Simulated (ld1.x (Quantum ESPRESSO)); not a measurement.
# Pseudopotential generation for caesium: TM, PBEsol

Task: generate the file, and judge it by its errors in other configurations, its logarithmic derivatives, its ghosts and its cutoff.

The numbers are computed with ld1.x (Quantum ESPRESSO) 7.5 (PBEsol, scalar-relativistic, spin-unpolarised reference atom).

1 further run of the same task is left out (it didn't finish).

## Step 1: Settings

Typed settings, in words:

```
element                 : caesium (Cs, Z = 55)
type                    : norm-conserving Troullier–Martins (Kleinman–Bylander form)
frozen core             : [Xe]
valence charge          : 1
reference configuration : 5d0 6s1 6p0
partial waves           : 6s (bound): rc 3.90 bohr; 6p (bound, empty): rc 3.70 bohr; 5d (bound, empty): rc 4.20 bohr
local potential         : all-electron potential smoothed inside 4.05 bohr (lloc = -1)
core correction         : a·sin(br)/r model core inside 2.52 bohr
```

The outer shells as boxes (Hund's rule for the drawing; the calculation is spin-unpolarised):

```
[Xe] core
5d [  ][  ][  ][  ][  ]
6s [↑ ]
6p [  ][  ][  ]
```

An earlier all-electron run gives the scale for the radii.

All-electron outer shells of the reference configuration (PBEsol, scalar-relativistic, ld1.x):

| shell | level (eV) | outermost node (bohr) | outermost maximum (bohr) |
| --- | --- | --- | --- |
| 5s | -26.79 | 0.82 | 1.54 |
| 5p | -13.55 | 0.89 | 1.79 |
| 6s | -2.08 | 2.11 | 4.80 |
| 6p | -0.73 | 2.61 | 6.64 |
| 5d | -0.38 | 1.06 | 3.42 |

## Step 2: Generation

Contents of Cs.in:

```
 &input
   title='Cs', zed=55., rel=1, dft='PBESOL', iswitch=3,
   config='[Xe] 5d0 6s1 6p0',
   nld=3, rlderiv=4.55, eminld=-2.0, emaxld=5.0, deld=0.02
 /
 &inputp
   pseudotype=2, tm=.true., lloc=-1, rcloc=4.05,
   nlcc=.true., rcore=2.52,
   file_pseudopw='Cs.UPF', file_wfcaegen='ae.wfc', file_wfcncgen='nc.wfc', file_beta='beta', file_chi='chi'
 /
3
6S  1  0   1.00   0.00  3.90  3.90  0.0
6P  2  1   0.00   0.00  3.70  3.70  0.0
5D  3  2   0.00   0.00  4.20  4.20  0.0
 &test
   configts(1)='5d0 6s1 6p0'
 /
```

The run is started by

```bash
$ ld1.x < Cs.in > Cs.out
```

What the program wrote to Cs.out (without the banner and most projector matrices):

```text
     Program LD1 v.7.5
     --------------------------- All-electron run ----------------------------

     Cs
     scalar relativistic calculation

     atomic number is 55.00
     dft =PBESOL   lsd =0 sic =0 latt =0  beta=0.20 tr2=1.0E-14
     Exchange-correlation= PBESOL
                           (   1   4  10   8   0   0   0)
     mesh =1251 r(mesh) = 101.25750 a.u. xmin = -7.00 dx = 0.01250
     1 Ry =  13.60569312 eV, c = 137.03599908

     n l     nl                  e(Ry)          e(Ha)          e(eV)
     1 0     1S 1( 2.00)     -2630.0025     -1315.0013    -35783.0072
     2 0     2S 1( 2.00)      -412.5654      -206.2827     -5613.2377
     2 1     2P 1( 6.00)      -370.1423      -185.0711     -5036.0419
     3 0     3S 1( 2.00)       -85.7545       -42.8773     -1166.7495
     3 1     3P 1( 6.00)       -72.1047       -36.0523      -981.0342
     4 0     4S 1( 2.00)       -16.1708        -8.0854      -220.0153
     4 1     4P 1( 6.00)       -11.8056        -5.9028      -160.6236
     3 2     3D 1(10.00)       -52.0581       -26.0291      -708.2868
     5 0     5S 1( 2.00)        -1.9689        -0.9844       -26.7881
     5 1     5P 1( 6.00)        -0.9956        -0.4978       -13.5452
     4 2     4D 1(10.00)        -5.4537        -2.7268       -74.2012
     5 2     5D 1( 0.00)        -0.0276        -0.0138        -0.3756
     6 0     6S 1( 1.00)        -0.1531        -0.0766        -2.0834
     6 1     6P 1( 0.00)        -0.0534        -0.0267        -0.7267

     final scf error:  6.1E-15 reached in  28 iterations

     Etot =  -15567.613527 Ry,   -7783.806764 Ha, -211808.172310 eV

     Ekin =   16401.525549 Ry,    8200.762775 Ha,  223154.123370 eV
     Encl =  -37679.645765 Ry,  -18839.822882 Ha, -512657.697259 eV
     Eh   =    6088.192687 Ry,    3044.096343 Ha,   82834.081369 eV
     Exc  =    -377.685998 Ry,    -188.842999 Ha,   -5138.679789 eV

     normalization and overlap integrals

     s(1S/1S) =  1.000000  <r> =   0.0261  <r2> =    0.0009  r(max) =   0.0169
     s(2S/2S) =  1.000000  <r> =   0.1122  <r2> =    0.0148  r(max) =   0.0947
     s(2P/2P) =  1.000000  <r> =   0.0982  <r2> =    0.0118  r(max) =   0.0765
     s(3S/3S) =  1.000000  <r> =   0.2992  <r2> =    0.1023  r(max) =   0.2739
     s(3P/3P) =  1.000000  <r> =   0.2971  <r2> =    0.1024  r(max) =   0.2672
     s(4S/4S) =  1.000000  <r> =   0.6949  <r2> =    0.5451  r(max) =   0.6409
     s(4P/4P) =  1.000000  <r> =   0.7397  <r2> =    0.6227  r(max) =   0.6738
     s(3D/3D) =  1.000000  <r> =   0.2736  <r2> =    0.0885  r(max) =   0.2215
     s(5S/5S) =  1.000000  <r> =   1.7396  <r2> =    3.4132  r(max) =   1.5375
     s(5P/5P) =  1.000000  <r> =   2.0855  <r2> =    4.9694  r(max) =   1.7863
     s(4D/4D) =  1.000000  <r> =   0.8370  <r2> =    0.8161  r(max) =   0.7172
     s(5D/5D) =  1.000000  <r> =   6.1365  <r2> =   49.0431  r(max) =   3.4218
     s(6S/6S) =  1.000000  <r> =   5.6799  <r2> =   36.7737  r(max) =   4.7954
     s(6P/6P) =  1.000000  <r> =   8.0148  <r2> =   73.6561  r(max) =   6.6370

     ------------------------ End of All-electron run ------------------------

     --------------------- Generating NC pseudopotential ---------------------

      Generating local potential from pseudized AE potential:
      Matching radius rcloc =   4.0500

      Local pseudo, rcloc= 4.026 Estimated cut-off energy=     1.53 Ry

      Computing core charge for nlcc:

       r > 2.53 : true rho core
       r < 2.53 : rho core = a sin(br)/r    a=   2.00  b=   1.03

      Integrated core pseudo-charge :   6.85

      Wfc   6S  rcut= 3.926  Using Troullier-Martins method

      Wfc   6P  rcut= 3.735  Using Troullier-Martins method

      Wfc   5D  rcut= 4.232  Using Troullier-Martins method

     ------------------- End of pseudopotential generation -------------------

     [... the all-electron block is printed once more ...]


     Computing logarithmic derivative in   4.53324
     Computing logarithmic derivative in   4.53324
     Computing the partial wave expansion
     R is outside the sphere for l=    0 j= 0.00
     R is outside the sphere for l=    1 j= 0.00
     R is outside the sphere for l=    2 j= 0.00

     ---------------------- Testing the pseudopotential ----------------------

     Cs
     scalar relativistic calculation

     atomic number is 55.00   valence charge is  1.00
     dft =PBESOL   lsd =0 sic =0 latt =0  beta=0.20 tr2=1.0E-14
     mesh =1251 r(mesh) = 101.25750 xmin = -7.00 dx = 0.01250

     n l     nl             e AE (Ry)        e PS (Ry)    De AE-PS (Ry)
     3 2     5D   1( 0.00)       -0.02761       -0.02761       -0.00000
     1 0     6S   1( 1.00)       -0.15313       -0.15313       -0.00000
     2 1     6P   1( 0.00)       -0.05341       -0.05341       -0.00000

     eps = 4.6E-16  iter =  3

     Etot =  -15567.613527 Ry,   -7783.806764 Ha, -211808.172310 eV
     Etotps =    -4.905906 Ry,      -2.452953 Ha,     -66.748258 eV

     Ekin =       0.082310 Ry,       0.041155 Ha,       1.119886 eV
     Encl =      -0.406666 Ry,      -0.203333 Ha,      -5.532968 eV
     Ehrt =       0.158642 Ry,       0.079321 Ha,       2.158429 eV
     Ecxc =      -4.839739 Ry,      -2.419869 Ha,     -65.848002 eV
     (Ecc =      -4.625459 Ry,      -2.312729 Ha,     -62.932574 eV)
     Epseu=       0.099546 Ry,       0.049773 Ha,       1.354397 eV

     ---------------------- End of pseudopotential test ----------------------
```

Wall time 1 s (1 thread, shared host). (Generation and the later configuration tests together.)

All-electron and pseudo partial waves u(r) = r·R(r), from the program's wave files:

| r (bohr) | 6s AE | 6s PS | 5d AE | 5d PS |
| --- | --- | --- | --- | --- |
| 0.210 | -0.0819 | 0.0092 | 0.0769 | 0.0009 |
| 0.420 | 0.0766 | 0.0187 | -0.0714 | 0.0068 |
| 0.630 | 0.1043 | 0.0289 | -0.1357 | 0.0218 |
| 0.840 | -0.0231 | 0.0401 | -0.0902 | 0.0479 |
| 1.050 | -0.1430 | 0.0527 | -0.0028 | 0.0850 |
| 1.260 | -0.1994 | 0.0672 | 0.0873 | 0.1305 |
| 1.470 | -0.1956 | 0.0839 | 0.1655 | 0.1804 |
| 1.680 | -0.1502 | 0.1034 | 0.2282 | 0.2298 |
| 1.890 | -0.0812 | 0.1261 | 0.2762 | 0.2744 |
| 2.100 | -0.0026 | 0.1524 | 0.3115 | 0.3112 |
| 2.310 | 0.0765 | 0.1825 | 0.3367 | 0.3388 |
| 2.520 | 0.1507 | 0.2162 | 0.3539 | 0.3577 |
| 2.730 | 0.2170 | 0.2527 | 0.3651 | 0.3691 |
| 2.940 | 0.2742 | 0.2907 | 0.3718 | 0.3751 |
| 3.150 | 0.3223 | 0.3283 | 0.3752 | 0.3774 |
| 3.360 | 0.3617 | 0.3631 | 0.3765 | 0.3776 |
| 3.570 | 0.3931 | 0.3933 | 0.3762 | 0.3766 |
| 3.780 | 0.4176 | 0.4176 | 0.3749 | 0.3750 |
| 3.990 | 0.4360 | 0.4360 | 0.3731 | 0.3731 |
| 4.200 | 0.4491 | 0.4491 | 0.3709 | 0.3709 |
| 4.410 | 0.4578 | 0.4578 | 0.3685 | 0.3685 |
| 4.620 | 0.4627 | 0.4627 | 0.3660 | 0.3660 |
| 4.830 | 0.4641 | 0.4641 | 0.3633 | 0.3633 |
| 5.040 | 0.4626 | 0.4626 | 0.3604 | 0.3604 |
| 5.250 | 0.4583 | 0.4583 | 0.3572 | 0.3572 |
| 5.460 | 0.4517 | 0.4517 | 0.3535 | 0.3535 |

## Step 3: Testing the new file in other configurations

Contents of Cs.test.in:

```
 &input
   title='Cs', zed=55., rel=1, dft='PBESOL', iswitch=2,
   config='[Xe] 5d0 6s1 6p0'
 /
 &test
   file_pseudo='Cs.UPF', nconf=5,
   configts(1)='5d0 6s1 6p0',
   configts(2)='5d0 6s0.5 6p0',
   configts(3)='5d0 6s0 6p1',
   configts(4)='5d1 6s0 6p0',
   configts(5)='5d0.5 6s0.5 6p0'
 /
```

The run is started by

```bash
$ ld1.x < Cs.test.in > Cs.test.out
```

Cs.test.out, the pseudopotential blocks, each with the warnings that came before it:

```text
     ---------------------- Testing the pseudopotential ----------------------

     Cs
     scalar relativistic calculation

     atomic number is 55.00   valence charge is  1.00
     dft =PBESOL   lsd =0 sic =0 latt =0  beta=0.20 tr2=1.0E-14
     mesh =1251 r(mesh) = 101.25750 xmin = -7.00 dx = 0.01250

     n l     nl             e AE (Ry)        e PS (Ry)    De AE-PS (Ry)
     3 2     5D   1( 0.00)       -0.02761       -0.02761       -0.00000
     1 0     6S   1( 1.00)       -0.15313       -0.15313       -0.00000
     2 1     6P   1( 0.00)       -0.05341       -0.05341       -0.00000

     eps = 1.3E-15  iter =  3

     Etot =  -15567.613527 Ry,   -7783.806764 Ha, -211808.172310 eV
     Etotps =    -4.905906 Ry,      -2.452953 Ha,     -66.748257 eV

     Ekin =       0.082310 Ry,       0.041155 Ha,       1.119886 eV
     Encl =      -0.406666 Ry,      -0.203333 Ha,      -5.532968 eV
     Ehrt =       0.158642 Ry,       0.079321 Ha,       2.158429 eV
     Ecxc =      -4.839739 Ry,      -2.419869 Ha,     -65.848002 eV
     (Ecc =      -4.625459 Ry,      -2.312729 Ha,     -62.932574 eV)
     Epseu=       0.099546 Ry,       0.049773 Ha,       1.354398 eV

     ---------------------- End of pseudopotential test ----------------------

     Warning: n=1, l=0 expected 0 nodes, found 1
     ---------------------- Testing the pseudopotential ----------------------

     Cs
     [...]
     n l     nl             e AE (Ry)        e PS (Ry)    De AE-PS (Ry)
     3 2     5D   1( 0.00)       -0.16106       -0.15304       -0.00802  !
     1 0     6S   1( 0.50)       -0.27669       -0.27212       -0.00456
     2 1     6P   1( 0.00)       -0.15218       -0.14832       -0.00386

     eps = 5.0E-15  iter = 18

     Etot =  -15567.506433 Ry,   -7783.753216 Ha, -211806.715214 eV
     Etotps =    -4.799713 Ry,      -2.399856 Ha,     -65.303420 eV
     dEtot_ae =       0.107095 Ry
     dEtot_ps =       0.106194 Ry,   Delta E=       0.000901 Ry

     [...]
     ---------------------- End of pseudopotential test ----------------------

     ---------------------- Testing the pseudopotential ----------------------

     Cs
     [...]
     n l     nl             e AE (Ry)        e PS (Ry)    De AE-PS (Ry)
     3 2     5D   1( 0.00)       -0.07929       -0.07965        0.00036
     1 0     6S   1( 0.00)       -0.19454       -0.19983        0.00529  !
     2 1     6P   1( 1.00)       -0.09398       -0.09360       -0.00038

     eps = 5.3E-15  iter =  9

     Etot =  -15567.514152 Ry,   -7783.757076 Ha, -211806.820239 eV
     Etotps =    -4.806041 Ry,      -2.403020 Ha,     -65.389515 eV
     dEtot_ae =       0.099375 Ry
     dEtot_ps =       0.099866 Ry,   Delta E=      -0.000490 Ry

     [...]
     ---------------------- End of pseudopotential test ----------------------

     ---------------------- Testing the pseudopotential ----------------------

     Cs
     [...]
     n l     nl             e AE (Ry)        e PS (Ry)    De AE-PS (Ry)
     3 2     5D   1( 1.00)       -0.04218       -0.04241        0.00023
     1 0     6S   1( 0.00)       -0.16024       -0.16120        0.00096
     2 1     6P   1( 0.00)       -0.06963       -0.07032        0.00069

     eps = 2.4E-15  iter = 12

     Etot =  -15567.491366 Ry,   -7783.745683 Ha, -211806.510221 eV
     Etotps =    -4.783264 Ry,      -2.391632 Ha,     -65.079620 eV
     dEtot_ae =       0.122161 Ry
     dEtot_ps =       0.122643 Ry,   Delta E=      -0.000481 Ry

     [...]
     ---------------------- End of pseudopotential test ----------------------

     ---------------------- Testing the pseudopotential ----------------------

     Cs
     [...]
     n l     nl             e AE (Ry)        e PS (Ry)    De AE-PS (Ry)
     3 2     5D   1( 0.50)       -0.03331       -0.03327       -0.00005
     1 0     6S   1( 0.50)       -0.15583       -0.15621        0.00038
     2 1     6P   1( 0.00)       -0.06038       -0.06066        0.00028

     eps = 8.8E-15  iter =  7

     Etot =  -15567.551536 Ry,   -7783.775768 Ha, -211807.328876 eV
     Etotps =    -4.843765 Ry,      -2.421882 Ha,     -65.902778 eV
     dEtot_ae =       0.061991 Ry
     dEtot_ps =       0.062142 Ry,   Delta E=      -0.000150 Ry

     [...]
     ---------------------- End of pseudopotential test ----------------------
```

Energies count from the reference configuration 5d0 6s1 6p0; the error is all-electron less pseudo. A star marks tests that logged a warning.

```tsv
valence configuration	charge	ΔE all-electron (eV)	error AE − PS (meV)
5d0 6s0.5 6p0 *	+0.5	1.457	+12
5d0 6s0 6p1	0	1.352	-6.7
5d1 6s0 6p0	0	1.662	-6.5
5d0.5 6s0.5 6p0	0	0.843	-2.0
```

## Step 4: Scattering by logarithmic derivatives

Taken from the files of the generation run. The phase is arctan(r·u′/u) with u = r·R, unwrapped, with energies in Ry. A pole is an energy at which the radial function vanishes at the test radius. The pseudo phase is shifted by a multiple of π to meet the all-electron one at the reference energy. Levels narrower than the energy grid can be missing from the poles. n/a: a narrow level or a reset projector energy made the automatic matching unsafe. The last column is the largest difference on the grid between −1 and +1 Ry.

| channel | radius (bohr) | reference (Ry) | poles AE | poles PS | window around the reference with phases within 0.05 rad (Ry) | largest difference near zero (rad) |
| --- | --- | --- | --- | --- | --- | --- |
| s | 4.53 | -0.15 | 0.70, 3.84 | -0.10, 0.76, 3.07 | n/a | n/a |
| p | 4.53 | -0.05 | -0.97, 1.29, 4.59 | 0.26, 2.56 | -0.7 to 0.1 | 2.668 |
| d | 4.53 | -0.03 | 0.31, 2.46 | 0.31, 2.58 | below 1.0 | 0.026 |

Phases (rad) along the scan:

| E (Ry) | s AE | s PS | p AE | p PS |
| --- | --- | --- | --- | --- |
| -2.00 | 1.339 | 1.399 | 1.403 | -1.734 |
| -1.52 | -1.769 | 1.367 | 1.368 | -1.758 |
| -1.04 | -1.829 | 1.306 | 0.847 | -1.798 |
| -0.56 | -1.989 | 1.142 | -1.840 | -1.873 |
| -0.08 | -3.411 | -3.316 | -2.103 | -2.103 |
| 0.40 | -4.590 | -4.568 | -3.938 | -5.299 |
| 0.88 | -4.759 | -4.746 | -4.587 | -7.255 |
| 1.36 | -4.883 | -4.884 | -4.726 | -7.659 |
| 1.84 | -5.222 | -5.581 | -4.823 | -7.774 |
| 2.32 | -7.306 | -7.637 | -4.994 | -7.832 |
| 2.80 | -7.698 | -7.808 | -6.463 | -7.873 |
| 3.28 | -7.795 | -7.885 | -7.624 | -7.911 |
| 3.76 | -7.847 | -7.968 | -7.764 | -7.954 |
| 4.24 | -7.888 | -8.208 | -7.824 | -8.025 |
| 4.72 | -7.935 | -10.501 | -7.864 | -8.217 |

## Step 5: Plane-wave convergence, by spherical Bessel functions

This step uses the generator's waves and projectors in a separate script. Basis: spherical Bessel functions vanishing at 20 bohr, q² up to the cutoff; potential fixed at the reference.

All-electron valence levels (Ry): 6s -0.1531, 6p -0.0534, 5d -0.0276. The lowest levels of each channel (Ry) by cutoff; the last column sums, over occupied levels, occupation times the distance from the level at 400 Ry. A positive value at high cutoff is not a bound level.

| cutoff (Ry) | s #1 | p #1 | d #1 | f #1 | Σ f·Δε (mRy) |
| --- | --- | --- | --- | --- | --- |
| 6 | -0.1532 | -0.0432 | -0.0247 | 0.0775 | 0.1 |
| 8 | -0.1533 | -0.0466 | -0.0272 | 0.0775 | 0.1 |
| 10 | -0.1533 | -0.0489 | -0.0273 | 0.0775 | 0.0 |
| 400 | -0.1533 | -0.0529 | -0.0273 | 0.0775 | 0.0 |

The sum stays within 10 mRy from 6 Ry or less and within 1 mRy from 6 Ry or less. The sum leaves out empty levels, which can need more. Ghost test: no level below the all-electron spectrum of its channel (s, p, d, f tested).

## Step 6: Summary of results

| quantity | value |
| --- | --- |
| cutoffs for 10 and 1 mRy, occupied levels | 6 Ry or less and 6 Ry or less |
| bound ghosts | none below the valence levels; a pole at negative energy in s is suspect |
| largest test error (AE − PS) | +12 meV, for 5d0 6s0.5 6p0 (this test logged a warning) |
| largest phase difference near zero energy, channels read | 2.668 rad |

The worst unpolarised test, 5d0 6s0.5 6p0, is off by 12 meV on 1.5 eV; by total energies transferability rates as good. It counts as soft on the atom at that tolerance, with 6 Ry or less needed at the looser tolerance. The ghost test, which looks below the valence levels, finds nothing, but the pseudo curve has an extra pole at negative energy (s at -0.10 Ry): a spurious bound state among the atom's levels is likely, and the file can't be cleared. Near zero energy the largest phase difference among the channels read is 2.67 rad, in the p channel. The pseudo curves have poles with no partner nearby in the atom's: s at -0.10 Ry, p at 0.26 Ry. At positive energy that is a spurious or a displaced resonance. These are tests on the free atom; a crystal test is still owed.
